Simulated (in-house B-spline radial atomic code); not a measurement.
**Cn²⁹⁺: ionisation energy by several methods**

Aim: the ionisation energy of Cn²⁹⁺ by several methods, each as the difference of two self-consistent energies (Cn²⁹⁺ and the next ion, [Xe] 4f14 5d10 5f2 6s2).

Program: in-house B-spline radial atomic code version 1. Level of theory: Dirac-Coulomb, several functionals; spherical all-electron atom at the radial basis limit. These are calculated values, not measurements, unless marked.

## (1) What is computed

- element: copernicium (Z = 112)
- charge: +29
- electrons: 83
- configuration: [Xe] 4f14 5d10 5f3 6s2
- nucleus: Fermi, rms radius 6.072 fm

Outer shells as boxes (Hund's rule):

[Xe] 4f14 5d10 5f3 6s2
```
[Xe] core
4f [↑↓][↑↓][↑↓][↑↓][↑↓][↑↓][↑↓]
5d [↑↓][↑↓][↑↓][↑↓][↑↓]
5f [↑ ][↑ ][↑ ][  ][  ][  ][  ]
6s [↑↓]
```

The boxes only draw the filling; these runs are spin-restricted and spherical.

The configuration is taken from the isoelectronic series.

## (2) LDA (VWN5)

Input settings:

```ini
Z = 112
electrons = 83.0
configuration = [Xe] 4f14 5d10 5f3 6s2
hamiltonian = dirac
method = lda,vwn
spin_polarised = False
nucleus = fermi
rms_radius = 6.071585889341805
mass_number = 285
atomic_mass = 285.177227
speed_of_light = 137.035999084
```

Main fields of the result record, rounded:

```text
status: converged
scf [iteration, energy, orbital gradient]:
  - [1, -46897.7379241, 4.16]
  - [2, -46972.8368661, 1.56]
  - [3, -46987.3783316, 0.426]
  - [4, -46988.4759997, 0.117]
  - [5, -46988.5511434, 0.0493]
  - [6, -46988.5686791, 0.00726]
  - [7, -46988.5688984, 0.000144]
  - [8, -46988.5688985, 2.56e-06]
  - [9, -46988.5688985, 2.79e-08]
energy [hartree]: {"total": -46988.5688985, "kinetic": 67168.0871596, "nuclear": -127716.057538, "coulomb": 14204.1270788, "xc": -644.725599165}
breit [hartree]: {"gaunt": 88.62362, "retardation": -8.958984, "frequency_dependence": -2.525443}
qed [hartree]: {"uehling": -31.01776, "wichmann_kroll": 1.959259}
recoil [hartree]: 0.04369044
orbitals [hartree, bohr; first row names the columns]:
  - ["name", "occ", "eps", "<r>", "<r^2>", "<1/r>", "r_max", "density_at_nucleus", "small_component", "breit_shift", "hyperfine_A/g_I (MHz)"]
  - ["1s1/2", 2.0, -7056.4257, 0.0098328, 0.00014123, 185.65, 0.0052851, 10717000.0, 0.20557, 38.651, 1393500000.0]
  - ["2s1/2", 2.0, -1457.2425, 0.040301, 0.0020036, 49.756, 0.034662, 2298500.0, 0.050763, 5.839, 272670000.0]
  - ["2p1/2", 2.0, -1422.3299, 0.031228, 0.0012862, 50.535, 0.022563, 493940.0, 0.051525, 9.4034, 109200000.0]
  - ["2p3/2", 4.0, -1024.4115, 0.044617, 0.0024338, 28.746, 0.034586, "-", 0.038841, 4.934, 3146100.0]
  - ["3s1/2", 2.0, -412.01629, 0.10681, 0.013246, 17.428, 0.099837, 569570.0, 0.017846, 1.4796, 66577000.0]
  - ["3p1/2", 2.0, -394.49934, 0.098623, 0.011534, 17.519, 0.090669, 137760.0, 0.017967, 2.2108, 28112000.0]
  - ["3p3/2", 4.0, -298.27355, 0.12243, 0.017486, 11.721, 0.11394, "-", 0.014198, 1.2048, 815680.0]
  - ["3d3/2", 4.0, -270.29084, 0.10432, 0.01279, 11.62, 0.086079, "-", 0.014101, 1.1014, 435870.0]
  - ["3d5/2", 6.0, -253.82734, 0.11079, 0.014296, 10.76, 0.091769, "-", 0.013316, 0.84718, 151830.0]
  - ["4s1/2", 2.0, -138.11355, 0.22873, 0.059322, 7.435, 0.22084, 167670.0, 0.0070012, 0.45554, 19527000.0]
  - ["4p1/2", 2.0, -129.48114, 0.22391, 0.05737, 7.3776, 0.21483, 40906.0, 0.0069427, 0.64804, 8197500.0]
  - ["4p3/2", 4.0, -101.85902, 0.26707, 0.081089, 5.3997, 0.25724, "-", 0.0054859, 0.34049, 238170.0]
  - ["4d3/2", 4.0, -88.290068, 0.25803, 0.076692, 5.2384, 0.243, "-", 0.0052637, 0.29026, 121000.0]
  - ["4d5/2", 6.0, -83.802747, 0.26939, 0.083348, 4.9302, 0.25386, "-", 0.0049662, 0.221, 41934.0]
  - ["5s1/2", 2.0, -56.038656, 0.44431, 0.2208, 3.5162, 0.43595, 52793.0, 0.0027779, 0.14775, 6141500.0]
  - ["5p1/2", 2.0, -52.099138, 0.44929, 0.22671, 3.4307, 0.43867, 12605.0, 0.0026873, 0.19999, 2513000.0]
  - ["5p3/2", 4.0, -43.582944, 0.52304, 0.30629, 2.6918, 0.51316, "-", 0.0021559, 0.1045, 74732.0]
  - ["4f5/2", 6.0, -66.07139, 0.2478, 0.070716, 4.7259, 0.20668, "-", 0.0046233, 0.16424, 23248.0]
  - ["4f7/2", 8.0, -64.738774, 0.25304, 0.073583, 4.6114, 0.21125, "-", 0.0045007, 0.13146, 12082.0]
  - ["5d3/2", 4.0, -37.656797, 0.54064, 0.32954, 2.5323, 0.52462, "-", 0.0019641, 0.081895, 35576.0]
  - ["5d5/2", 6.0, -36.339219, 0.55969, 0.35277, 2.4163, 0.544, "-", 0.0018647, 0.062333, 12414.0]
  - ["5f5/2", 1.2857, -29.081293, 0.59079, 0.39675, 2.183, 0.56019, "-", 0.0015705, 0.038963, 6030.5]
  - ["5f7/2", 1.7143, -28.736994, 0.59924, 0.40786, 2.1445, 0.56889, "-", 0.0015366, 0.030058, 3150.9]
  - ["6s1/2", 2.0, -28.989331, 0.78812, 0.68896, 1.8753, 0.79426, 19184.0, 0.0012216, 0.053598, 2230800.0]
sum_r [bohr^k]: {"-1": 1141.214, "1": 23.22012, "2": 10.79279}
density_at_nucleus [bohr^-3]: 29018900.0
radius_at_0.001 [bohr]: 1.581
radius_enclosing [bohr]: {"0.5": 0.2179, "0.9": 0.6069, "0.99": 0.9487}
slater [hartree]:
  F0(5f5/2,5f5/2): 1.5176
  F2(5f5/2,5f5/2): 0.78687
  F4(5f5/2,5f5/2): 0.53624
  F0(5f5/2,5f7/2): 1.5067
  F2(5f5/2,5f7/2): 0.78163
  F4(5f5/2,5f7/2): 0.53271
  G2(5f5/2,5f7/2): 0.77842
  G4(5f5/2,5f7/2): 0.53085
  G6(5f5/2,5f7/2): 0.40038
  F0(5f5/2,6s1/2): 1.2648
  G3(5f5/2,6s1/2): 0.27352
  F0(5f7/2,5f7/2): 1.4961
  F2(5f7/2,5f7/2): 0.77701
  F4(5f7/2,5f7/2): 0.5298
  F6(5f7/2,5f7/2): 0.39962
  F0(5f7/2,6s1/2): 1.2594
  G3(5f7/2,6s1/2): 0.28334
  F0(6s1/2,6s1/2): 1.1356
ionisation_energy [hartree]: 29.5769708
```

It took 1.5 s on 1 thread, shared host.

The run also solves the next ion with the same method; the record keeps the difference, ionisation_energy. radius_at_0.001 is where the density falls to 0.001 electrons per bohr³.

Radial density 4πr²n(r) and outer radial functions P(r) = rR(r):

| r (bohr) | 4πr²n | 5f7/2 | 6s1/2 |
| --- | --- | --- | --- |
| 0.00113 | 83.16 | 0.0000 | 0.1994 |
| 0.00171 | 119.4 | 0.0000 | 0.2300 |
| 0.00257 | 159.1 | 0.0000 | 0.2487 |
| 0.00388 | 192.5 | 0.0000 | 0.2409 |
| 0.00585 | 203.9 | 0.0001 | 0.1849 |
| 0.00881 | 187.5 | 0.0004 | 0.0601 |
| 0.0133 | 169.7 | 0.0017 | -0.1313 |
| 0.0200 | 193.4 | 0.0071 | -0.3137 |
| 0.0302 | 227.1 | 0.0277 | -0.3159 |
| 0.0455 | 197.8 | 0.0944 | 0.0196 |
| 0.0686 | 206.9 | 0.2713 | 0.4519 |
| 0.103 | 218.1 | 0.5997 | 0.2405 |
| 0.156 | 156.4 | 0.9039 | -0.5702 |
| 0.235 | 171.6 | 0.5986 | -0.2139 |
| 0.354 | 79.86 | -0.5613 | 0.8959 |
| 0.534 | 58.30 | -1.4715 | -0.2212 |
| 0.805 | 17.38 | -1.0258 | -1.4393 |
| 1.21 | 0.9408 | -0.2298 | -0.5587 |
| 1.83 | 0.002399 | -0.0100 | -0.0320 |
| 2.76 | 4.935e-08 | 0.0000 | -0.0001 |

Clear maxima of the radial density (full grid of the record): 0.0059, 0.030, 0.084, 0.19 bohr.

X-ray form factor of the spherical density:

| sinθ/λ (1/Å) | f (electrons) |
| --- | --- |
| 0 | 83.000 |
| 0.1 | 82.212 |
| 0.2 | 79.937 |
| 0.3 | 76.421 |
| 0.4 | 72.017 |
| 0.6 | 62.081 |
| 0.8 | 52.685 |
| 1 | 45.037 |
| 1.4 | 34.608 |
| 1.8 | 27.638 |
| 2.5 | 19.187 |
| 4 | 12.057 |
| 6 | 7.487 |

## (3) PW91, a GGA

The settings differ from step 2 so:

```diff
@@ -4,3 +4,3 @@
 hamiltonian = dirac
-method = lda,vwn
+method = pw91,pw91
 spin_polarised = False
```

Main fields:

```text
status: converged
iterations: 9
energy [hartree]: {"total": -47014.82902, "kinetic": 67241.9631229, "nuclear": -127792.438372, "coulomb": 14206.8663289, "xc": -671.220099686}
breit [hartree]: {"gaunt": 88.70262, "retardation": -8.963093, "frequency_dependence": -2.527953}
qed [hartree]: {"uehling": -31.09875, "wichmann_kroll": 1.962976}
recoil [hartree]: 0.04371119
orbitals [hartree, bohr; first row names the columns]:
  - ["name", "occ", "eps", "<r>"]
  - ["1s1/2", 2.0, -7061.8351, 0.0098257]
  - ["2s1/2", 2.0, -1458.3045, 0.040276]
  - ["2p1/2", 2.0, -1423.0606, 0.031212]
  - ["2p3/2", 4.0, -1024.6208, 0.044609]
  - ["3s1/2", 2.0, -412.29951, 0.10674]
  - ["3p1/2", 2.0, -394.67903, 0.098583]
  - ["3p3/2", 4.0, -298.31991, 0.12239]
  - ["3d3/2", 4.0, -270.30845, 0.1043]
  - ["3d5/2", 6.0, -253.83773, 0.11077]
  - ["4s1/2", 2.0, -138.22471, 0.2286]
  - ["4p1/2", 2.0, -129.54402, 0.22385]
  - ["4p3/2", 4.0, -101.89808, 0.26689]
  - ["4d3/2", 4.0, -88.303296, 0.25793]
  - ["4d5/2", 6.0, -83.813961, 0.26926]
  - ["5s1/2", 2.0, -56.043199, 0.44447]
  - ["5p1/2", 2.0, -52.088719, 0.44955]
  - ["5p3/2", 4.0, -43.602218, 0.52293]
  - ["4f5/2", 6.0, -66.061364, 0.24776]
  - ["4f7/2", 8.0, -64.728756, 0.253]
  - ["5d3/2", 4.0, -37.661312, 0.54061]
  - ["5d5/2", 6.0, -36.347686, 0.5595]
  - ["5f5/2", 1.2857, -29.074907, 0.59069]
  - ["5f7/2", 1.7143, -28.731248, 0.59909]
  - ["6s1/2", 2.0, -28.963755, 0.7884]
sum_r [bohr^k]: {"-1": 1141.9, "1": 23.21604, "2": 10.7891}
ionisation_energy [hartree]: 29.5705001
```

It took 1.6 s on 1 thread, shared host.

## (4) PBE, a GGA

The settings differ from step 3 so:

```diff
@@ -4,3 +4,3 @@
 hamiltonian = dirac
-method = pw91,pw91
+method = pbe,pbe
 spin_polarised = False
```

Main fields:

```text
status: converged
iterations: 9
energy [hartree]: {"total": -47011.7803776, "kinetic": 67237.4115658, "nuclear": -127787.372292, "coulomb": 14206.3267806, "xc": -668.146432137}
breit [hartree]: {"gaunt": 88.69309, "retardation": -8.961833, "frequency_dependence": -2.527581}
qed [hartree]: {"uehling": -31.09786, "wichmann_kroll": 1.962902}
recoil [hartree]: 0.043712
orbitals [hartree, bohr; first row names the columns]:
  - ["name", "occ", "eps", "<r>"]
  - ["1s1/2", 2.0, -7061.3986, 0.0098259]
  - ["2s1/2", 2.0, -1458.1955, 0.040277]
  - ["2p1/2", 2.0, -1422.8846, 0.031214]
  - ["2p3/2", 4.0, -1024.5252, 0.044611]
  - ["3s1/2", 2.0, -412.26811, 0.10675]
  - ["3p1/2", 2.0, -394.63038, 0.098589]
  - ["3p3/2", 4.0, -298.28928, 0.1224]
  - ["3d3/2", 4.0, -270.27967, 0.10431]
  - ["3d5/2", 6.0, -253.81185, 0.11077]
  - ["4s1/2", 2.0, -138.21596, 0.22861]
  - ["4p1/2", 2.0, -129.52874, 0.22386]
  - ["4p3/2", 4.0, -101.88912, 0.26689]
  - ["4d3/2", 4.0, -88.293539, 0.25793]
  - ["4d5/2", 6.0, -83.804873, 0.26926]
  - ["5s1/2", 2.0, -56.03435, 0.44454]
  - ["5p1/2", 2.0, -52.078115, 0.44964]
  - ["5p3/2", 4.0, -43.598948, 0.52295]
  - ["4f5/2", 6.0, -66.052048, 0.24777]
  - ["4f7/2", 8.0, -64.719676, 0.25301]
  - ["5d3/2", 4.0, -37.656991, 0.54063]
  - ["5d5/2", 6.0, -36.34416, 0.55949]
  - ["5f5/2", 1.2857, -29.069976, 0.59067]
  - ["5f7/2", 1.7143, -28.726438, 0.59905]
  - ["6s1/2", 2.0, -28.953114, 0.78834]
sum_r [bohr^k]: {"-1": 1141.855, "1": 23.21634, "2": 10.78885}
ionisation_energy [hartree]: 29.5655506
```

Run time: 1.9 s. Hardware: 1 thread, shared host.

## (5) RPBE, a GGA

The settings differ from step 4 so:

```diff
@@ -4,3 +4,3 @@
 hamiltonian = dirac
-method = pbe,pbe
+method = rpbe,pbe
 spin_polarised = False
```

Main fields:

```text
status: converged
iterations: 9
energy [hartree]: {"total": -47013.1849678, "kinetic": 67242.8886464, "nuclear": -127793.008738, "coulomb": 14206.5024309, "xc": -669.567307493}
breit [hartree]: {"gaunt": 88.6946, "retardation": -8.961414, "frequency_dependence": -2.527472}
qed [hartree]: {"uehling": -31.10806, "wichmann_kroll": 1.963284}
recoil [hartree]: 0.04371572
orbitals [hartree, bohr; first row names the columns]:
  - ["name", "occ", "eps", "<r>"]
  - ["1s1/2", 2.0, -7061.592, 0.0098253]
  - ["2s1/2", 2.0, -1458.2479, 0.040275]
  - ["2p1/2", 2.0, -1422.8381, 0.031215]
  - ["2p3/2", 4.0, -1024.4996, 0.044611]
  - ["3s1/2", 2.0, -412.28178, 0.10674]
  - ["3p1/2", 2.0, -394.61923, 0.09859]
  - ["3p3/2", 4.0, -298.28103, 0.1224]
  - ["3d3/2", 4.0, -270.2733, 0.10431]
  - ["3d5/2", 6.0, -253.80604, 0.11077]
  - ["4s1/2", 2.0, -138.22094, 0.2286]
  - ["4p1/2", 2.0, -129.52526, 0.22386]
  - ["4p3/2", 4.0, -101.88697, 0.26687]
  - ["4d3/2", 4.0, -88.290751, 0.25793]
  - ["4d5/2", 6.0, -83.802088, 0.26925]
  - ["5s1/2", 2.0, -56.03303, 0.44459]
  - ["5p1/2", 2.0, -52.074438, 0.44971]
  - ["5p3/2", 4.0, -43.601273, 0.52295]
  - ["4f5/2", 6.0, -66.048524, 0.24777]
  - ["4f7/2", 8.0, -64.716164, 0.25301]
  - ["5d3/2", 4.0, -37.658264, 0.5406]
  - ["5d5/2", 6.0, -36.345954, 0.55942]
  - ["5f5/2", 1.2857, -29.069402, 0.59052]
  - ["5f7/2", 1.7143, -28.725826, 0.59889]
  - ["6s1/2", 2.0, -28.941424, 0.78822]
sum_r [bohr^k]: {"-1": 1141.906, "1": 23.21516, "2": 10.78713}
ionisation_energy [hartree]: 29.5649588
```

Run time: 1.6 s. Hardware: 1 thread, shared host.

## (6) Results

| method | rung | total energy (hartree) | ΔSCF (eV) | −ε highest (eV) |
| --- | --- | --- | --- | --- |
| LDA (VWN5) | LDA | -46988.5689 | 804.83 | 781.97 (5f7/2) |
| PW91 | GGA | -47014.8290 | 804.65 | 781.82 (5f7/2) |
| PBE | GGA | -47011.7804 | 804.52 | 781.69 (5f7/2) |
| RPBE | GGA | -47013.1850 | 804.50 | 781.67 (5f7/2) |

For the ionisation energy the methods span 0.33 eV, from RPBE (804.50 eV) to LDA (VWN5) (804.83 eV), which is 0.041 % of the mean. No tabulated value is at hand. 

What each method cost (CPU seconds, one thread, shared host; runs marked * also made radial tables):

| method | CPU time |
| --- | --- |
| LDA (VWN5)* | 1.5 s |
| RPBE | 1.6 s |
| PW91* | 1.6 s |
| PBE | 1.9 s |
